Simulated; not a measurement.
**CH5BN2 (SMILES B1NCN1): BLYP/def2-SVPD**

What is the vertical ionisation energy of CH5BN2 at BLYP/def2-SVPD? 

The results are computed with an electronic-structure code.

49 further runs of the same task are left out: 49 set aside as unsound or not needed. Runs told in other sessions of the task aren't counted.

## 1. The molecule

The species is CH5BN2 (9 atoms), meant as a singlet with charge 0. As SMILES, `B1NCN1`. Geometry: relaxed at PBE0-D4/def2-TZVP.

Bond lengths: B1–N2 1.430 Å, N2–C3 1.458 Å, B1–N4 1.430 Å, C3–N4 1.458 Å, B1–H5 1.191 Å, N2–H6 1.003 Å, C3–H7 1.097 Å, C3–H8 1.097 Å, N4–H9 1.003 Å. Some angles: B1–N2–C3 88.7°, N2–B1–N4 92.5°, N2–C3–N4 90.2°, B1–N4–C3 88.7°, B1–N2–H6 135.4°, C3–N2–H6 124.3°, N2–B1–H5 133.7°, N4–B1–H5 133.8°, N2–C3–H7 113.7°, N2–C3–H8 114.4°.

## 2. A single-point energy at BLYP/def2-SVPD

molecule.yaml reads:

```yaml
crystal:
  periodic: [false, false, false]
  atoms:
    - {symbol: B, position_ang: [-0.538100, 0.903800, -0.424200]}
    - {symbol: "N", position_ang: [0.763900, 0.350100, -0.630900]}
    - {symbol: C, position_ang: [0.430100, -0.702400, 0.322000]}
    - {symbol: N, position_ang: [-0.891500, -0.116200, 0.513500]}
    - {symbol: H, position_ang: [-1.109600, 1.851900, -0.864600]}
    - {symbol: H, position_ang: [1.686500, 0.722000, -0.761500]}
    - {symbol: H, position_ang: [0.420000, -1.707100, -0.117100]}
    - {symbol: H, position_ang: [1.046900, -0.704100, 1.228600]}
    - {symbol: H, position_ang: [-1.719800, -0.644400, 0.717000]}
basis:
  gaussian: {orbitals: def2-SVPD}
hamiltonian: {xc: {name: BLYP}}
accuracy: high
output: {orbitals: {seedname: orbitals}}
```

Launch:

```sh
dft run molecule.yaml --threads 1 --pin off --max-ram 3480MiB --events-out events.jsonl --progress --plain --runs-dir runs
```

The log of the run:

```text
Warning: RAYON_NUM_THREADS=1 ignored (pool sized by the plan → 1); use --threads N
Functional definition: BLYP
  name "BLYP"
  parameter beta = 0.0042
  parameter a = 0.04918
  parameter b = 0.132
  parameter c = 0.2533
  parameter d = 0.349
  exchange = b88_x(beta = beta)
  correlation = lyp_c(a = a, b = b, c = c, d = d)
2517 factors; integrals over basis functions are off by at most 3.1e-9 eV
mean field evaluation 1: about -4758.7621 eV, gradient 7.2e1 eV
mean field evaluation 2: about -4716.6803 eV, gradient 1.5e2 eV
mean field evaluation 4: about -4770.1917 eV, gradient 4.1e0 eV
mean field evaluation 8: about -4770.2321 eV, gradient 2.1e-1 eV
mean field evaluation 16: about -4770.2322 eV, gradient 7.6e-6 eV
mean field -4770.23218036 eV, -175.3027992488 hartree, gradient 1.3e-8 eV, S^2 0.000000; 0 other end points of the search recorded, 0 dependent functions left out
reference -4770.23223749 eV, -175.3028013480 hartree; 15, 15 occupied and 105, 105 virtual orbitals, 2517 factors
Total energy: -4770.23223749 eV, -175.3028013480 hartree
```

It took 17 s on 1 thread of Arm Neoverse N1, shared host; peak memory 0.36 GiB.

## 3. The doublet cation, same level

molecule.yaml: that of step 2 with these lines changed.

```diff
@@ -14,2 +14,4 @@
   gaussian: {orbitals: def2-SVPD}
+total_charge: 1
+magnetization: {spin_polarized: true, initial_magnetization: 1}
 hamiltonian: {xc: {name: BLYP}}
```

Launch:

```sh
dft run molecule.yaml --threads 1 --pin off --max-ram 3480MiB --events-out events.jsonl --progress --plain --runs-dir runs
```

The log of the run:

```text
Warning: RAYON_NUM_THREADS=1 ignored (pool sized by the plan → 1); use --threads N
Functional definition: BLYP
  name "BLYP"
  parameter beta = 0.0042
  parameter a = 0.04918
  parameter b = 0.132
  parameter c = 0.2533
  parameter d = 0.349
  exchange = b88_x(beta = beta)
  correlation = lyp_c(a = a, b = b, c = c, d = d)
2517 factors; integrals over basis functions are off by at most 3.1e-9 eV
mean field evaluation 1: about -4733.6034 eV, gradient 7.4e1 eV
mean field evaluation 2: about -4596.7271 eV, gradient 1.6e2 eV
mean field evaluation 4: about -4760.5648 eV, gradient 9.6e0 eV
mean field evaluation 8: about -4761.1207 eV, gradient 5.0e-1 eV
mean field evaluation 16: about -4761.1162 eV, gradient 7.2e-5 eV
mean field evaluation 32: about -4760.1035 eV, gradient 8.8e0 eV
mean field -4761.11620299 eV, -174.9677932594 hartree, gradient 5.5e-8 eV, S^2 0.761206; 4 other end points of the search recorded, 0 dependent functions left out
reference -4761.11626235 eV, -174.9677954410 hartree; 15, 14 occupied and 105, 106 virtual orbitals, 2517 factors
Total energy: -4761.11626235 eV, -174.9677954410 hartree
```

Run time: 39 s. Hardware: 1 thread of Arm Neoverse N1, shared host; peak memory 0.46 GiB.

## 4. Outcome

At BLYP/def2-SVPD:

```
                                          quantity          value
                      singlet CH5BN2: total energy  -175.30280 Eh
                       singlet CH5BN2: HOMO energy       -5.56 eV
                       singlet CH5BN2: LUMO energy        0.08 eV
                     singlet CH5BN2: HOMO–LUMO gap        5.64 eV
                      doublet cation: total energy  -174.96780 Eh
doublet cation: HOMO energy (highest over α and β)      -13.22 eV
 doublet cation: LUMO energy (lowest over α and β)      -12.71 eV
                              doublet cation: ⟨S²⟩          0.761
vertical ionisation energy (to the doublet cation)       9.116 eV
```

What this shows: The vertical ionisation energy comes to 9.12 eV (210 kcal/mol). −ε(HOMO) before ionisation, 5.56 eV, is 3.56 eV below this ionisation energy.
